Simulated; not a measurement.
**BeIr3: candidate structures**

Aim: relax 2 candidate structures of BeIr3 by the same steps and rank them by energy.

Method: DFT PBE, scalar-relativistic, plane waves, PAW.

1 further run of the same task is left out (it didn't finish).

### 1 The starting structure

The structure is cubic, space group Fm-3m (No. 225). Conventional cell: a = 6.024 Å, b = 6.024 Å, c = 6.024 Å, α = 90.00°, β = 90.00°, γ = 90.00°. Be (site symmetry m-3m) is surrounded by 8 Ir at 2.61 Å. Around Ir (site symmetry m-3m) lie 8 Ir at 2.61 Å. Ir (site symmetry -43m) has 4 Be at 2.61 Å and 4 Ir at 2.61 Å as nearest neighbours.

As a file:

```cif
data_structure
_symmetry_space_group_name_H-M 'P 1'
_symmetry_Int_Tables_number 1
_cell_length_a 4.2593
_cell_length_b 4.2593
_cell_length_c 4.2593
_cell_angle_alpha 60.000
_cell_angle_beta 60.000
_cell_angle_gamma 60.000
_cell_volume 54.64
loop_
_atom_site_label
_atom_site_type_symbol
_atom_site_fract_x
_atom_site_fract_y
_atom_site_fract_z
_atom_site_occupancy
Be1 Be 0.00000 0.00000 0.00000 1
Ir1 Ir 0.50000 0.50000 0.50000 1
Ir2 Ir 0.25000 0.25000 0.25000 1
Ir3 Ir 0.75000 0.75000 0.75000 1
```

This is candidate A: BiF3 (D0_3) type (Fm-3m, No. 225).

### 2 A first look at the start (candidate A)

The input, input.yaml:

```yaml
crystal:
  lattice:
    - [0.0, 3.0117639619, 3.0117639619]
    - [3.0117639619, 0.0, 3.0117639619]
    - [3.0117639619, 3.0117639619, 0.0]
  atoms:
    - { symbol: Be, position: [0.0, 0.0, 0.0] }
    - { symbol: Ir, position: [0.5, 0.5, 0.5] }
    - { symbol: Ir, position: [0.25, 0.25, 0.25] }
    - { symbol: Ir, position: [0.75, 0.75, 0.75] }
basis:
  ecutwfc: 420
kpoints:
  mp_grid: { grid: [6, 6, 6] }
hamiltonian:
  xc: pbe
scf:
  occupations: { method: gaussian, width: 0.1 }
  lower_state_search: "off"
output:
  forces: true
  stress: true
  eigenvalues: true
```

Started as:

```console
> dft run input.yaml --threads 1 --pin off --max-ram 2560MiB --backend cpu --events-out ev --progress --plain --runs-dir out
```

Standard output (excerpt; [...] marks lines left out):

```text
[...]
SCF converged after 7 iterations
Free energy (F): -35897.647577 eV
[...]
E sigma→0 (E₀):  -35897.621731 eV
Entropy (-TS):   -0.051691 eV (-12.923 meV/atom)
Fermi energy:    20.837117 eV
[...]
--- Forces (eV/Å), atoms counted from 1 ---
  atom   1  Be    -0.00000000     0.00000000    -0.00000000
  atom   2  Ir     0.00000000    -0.00000000     0.00000000
  atom   3  Ir     0.00000000     0.00000000     0.00000000
  atom   4  Ir    -0.00000000     0.00000000     0.00000000
[...]
--- Stress (GPa, compression-positive) ---
        0.054717      -0.000000       0.000000
       -0.000000       0.054717      -0.000000
       -0.000000       0.000000       0.054717
  P = ⅓ Tr σ = 0.0547 GPa (0.547 kbar)
--- Band table (eV; the first three rows and the last of 16) ---
[...]
```

It took 1.2 s on 1 thread of Arm Neoverse V2, shared host; peak memory 0.3 GiB.

The probe gives pressure 0.1 GPa, largest force 0.00 eV/Å, gap on this mesh none (metal). By this gap the next run takes a mesh of 14×14×14.

### 3 Full relaxation (candidate A)

input.yaml: that of step 2 with these lines changed.

```diff
@@ -13,3 +13,3 @@
 kpoints:
-  mp_grid: { grid: [6, 6, 6] }
+  mp_grid: { grid: [14, 14, 14] }
 hamiltonian:
@@ -18,3 +18,2 @@
   occupations: { method: gaussian, width: 0.1 }
-  lower_state_search: "off"
 output:
@@ -23 +22,6 @@
   eigenvalues: true
+relax:
+  adjacent_minimum: "off"
+  f_tol: 0.01
+  max_steps: 80
+  cell: { stress_tol: 0.05 }
```

Started as:

```console
> dft run input.yaml --threads 1 --pin off --max-ram 2560MiB --backend cpu --events-out ev --progress --plain --runs-dir out
```

Standard output (excerpt; [...] marks lines left out):

```text
Warning: RAYON_NUM_THREADS=1 ignored (pool sized by the plan → 1); use --threads N
[...]
Pseudopotentials: kind: paw
Pseudopotential: Be, paw, valence charge 2, recommended cutoff 420 eV (normal), Be.paw
Pseudopotential: Ir, paw, valence charge 17, recommended cutoff 420 eV (normal), Ir.paw
Functional definition: PBE
[...]
Crystal: 4 atoms, lattice volume = 54.638 Å³
[...]
  cell:  # Å, volume = 54.6377 Å³
    - [0.0, 3.0117639619, 3.0117639619]
    - [3.0117639619, 0.0, 3.0117639619]
    - [3.0117639619, 3.0117639619, 0.0]
  atoms:
    - { symbol: Be, position: [0.0, 0.0, 0.0] }
    - { symbol: Ir, position: [0.49999999999999994, 0.49999999999999994, 0.49999999999999994] }
    - { symbol: Ir, position: [0.24999999999999997, 0.24999999999999997, 0.24999999999999997] }
    - { symbol: Ir, position: [0.75, 0.75, 0.75] }
```

Run time: 15 s. Hardware: 1 thread of Arm Neoverse V2, shared host; peak memory 0.42 GiB.

Relaxation path:

```csv
step,E - E(step 1) (eV/cell),largest force component (eV/Å),pressure (GPa),volume (Å³)
1,0.0000,0.0000,-0.01,54.64
2,0.0000,0.0000,-0.01,54.64
```

Step 1 is the start. Step 2 repeats the geometry before it on a plane-wave basis chosen anew for that cell, so its energy need not be comparable with the rows above.

Lengths and angles in the start's conventional setting:

|  | before | after | change |
| --- | --- | --- | --- |
| a (Å) | 6.024 | 6.024 | 0.0 % |
| b (Å) | 6.024 | 6.024 | 0.0 % |
| c (Å) | 6.024 | 6.024 | 0.0 % |
| volume (Å³/atom) | 13.66 | 13.66 | 0.0 % |
| shortest distance (Å) | 2.608 | 2.608 | 0.0 % |
| space group (0.01 Å) | Fm-3m | Fm-3m | same |

The run keeps the 48 symmetry operations of the start, so it could not have lowered the symmetry.

### 4 Changed: ecutwfc 22.0 Ry

input.yaml: that of step 3 with these lines changed.

```diff
@@ -11,3 +11,3 @@
 basis:
-  ecutwfc: 420
+  ecutwfc: "22.0 Ry"
 kpoints:
@@ -20,4 +20,4 @@
   forces: true
+  eigenvalues: true
   stress: true
-  eigenvalues: true
 relax:
```

Started as:

```console
> dft run input.yaml --threads 1 --pin off --max-ram 2560MiB --backend cpu --events-out ev --progress --plain --runs-dir out
```

Standard output (excerpt; [...] marks lines left out):

```text
Warning: basis.ecutwfc = 299.325248705868 eV is below the records' recommended 420 eV, and the density's cutoff is lower with it unless basis.ecutrho_ratio is high enough to keep the records' density cutoff: compare with a run at a higher cutoff
Warning: RAYON_NUM_THREADS=1 ignored (pool sized by the plan → 1); use --threads N
[...]
[... 4 set-up lines as earlier in the session ...]
[...]
  F+E_penalty+E_count = -35897.13215161 eV   max|allowed force component| = 1.249e-16 eV/Å   (the final SCF, on the basis selected at the relaxed cell)
  cell:  # Å, volume = 54.6546 Å³
    - [-4.4584505287836414e-35, 3.012072768780393, 3.012072768780393]
    - [3.012072768780393, -6.687675793175462e-35, 3.012072768780393]
    - [3.012072768780393, 3.012072768780393, -2.86614676850377e-35]
  atoms:
    - { symbol: Be, position: [2.6483220805748943e-35, -2.8138096855312345e-35, -3.522596219966881e-35] }
    - { symbol: Ir, position: [0.5, 0.5, 0.5] }
    - { symbol: Ir, position: [0.25, 0.25, 0.25] }
    - { symbol: Ir, position: [0.75, 0.75, 0.75] }
```

Run time: 17 s. Hardware: 1 thread of Arm Neoverse V2, shared host; peak memory 0.36 GiB.

| run | ending | energy change | pressure (GPa) | gap (eV) | force (eV/Å) | cycles | time |
| --- | --- | --- | --- | --- | --- | --- | --- |
| step 3 | converged | 0 | 0.0 | 0.00 | 0.00 | - | 15 s |
| variant | converged | +136.0 meV/atom | 0.0 | 0.00 | 0.00 | - | 17 s |

Changing the cutoff moves the energy by +136.0 meV/atom. The lower cutoff gives the higher energy: the smaller basis describes the state less well. The log warns that the cutoff is under what these potentials recommend, so the shift is basis error. The variant is not converged in its settings.

### 5 Stability test: the unmoved cell on a coarse mesh (candidate A)

The input, input.yaml:

```yaml
crystal:
  lattice:
    - [0.0, 3.0117639619, 3.0117639619]
    - [3.0117639619, 3.0117639619, 0.0]
    - [-3.0117639619, 6.0235279238, -3.0117639619]
  atoms:
    - { symbol: Be, position: [0.0, 0.0, 0.0] }
    - { symbol: Be, position: [0.5, 0.5, 0.5] }
    - { symbol: Ir, position: [0.75, 0.75, 0.75] }
    - { symbol: Ir, position: [0.25, 0.25, 0.25] }
    - { symbol: Ir, position: [0.375, 0.375, 0.875] }
    - { symbol: Ir, position: [0.875, 0.875, 0.375] }
    - { symbol: Ir, position: [0.125, 0.125, 0.625] }
    - { symbol: Ir, position: [0.625, 0.625, 0.125] }
basis:
  ecutwfc: 420
kpoints:
  mp_grid: { grid: [6, 6, 6] }
hamiltonian:
  xc: pbe
scf:
  occupations: { method: gaussian, width: 0.1 }
output:
  forces: true
  stress: true
  eigenvalues: true
```

Started as:

```console
> dft run input.yaml --threads 1 --pin off --max-ram 2560MiB --backend cpu --events-out ev --progress --plain --runs-dir out
```

Standard output (excerpt; [...] marks lines left out):

```text
[...]
SCF converged after 7 iterations
Free energy (F): -71795.323467 eV
[...]
E sigma→0 (E₀):  -71795.274768 eV
Entropy (-TS):   -0.097399 eV (-12.175 meV/atom)
Fermi energy:    20.845684 eV
[...]
--- Forces (eV/Å), atoms counted from 1 ---
  atom   1  Be     0.00000000    -0.00000000     0.00000000
  atom   2  Be     0.00000000     0.00000000    -0.00000000
  atom   3  Ir     0.00000000     0.00000000     0.00000000
[...]
  atom   5  Ir    -0.01096611     0.01096611    -0.01096611
  atom   6  Ir    -0.01096611     0.01096611    -0.01096611
  atom   7  Ir     0.01096611    -0.01096611     0.01096611
  atom   8  Ir     0.01096611    -0.01096611     0.01096611
[...]
--- Stress (GPa, compression-positive) ---
        0.015249       0.105604      -0.105604
        0.105604       0.015249       0.105604
       -0.105604       0.105604       0.015249
  P = ⅓ Tr σ = 0.0152 GPa (0.152 kbar)
--- Band table (eV; the first three rows and the last of 32) ---
[...]
```

Run time: 9.2 s. Hardware: 1 thread of Arm Neoverse V2, shared host; peak memory 0.45 GiB.

The cell is 2 times the relaxed one, so that distortions of longer period can show.

(Continued in part 2 of 3.)
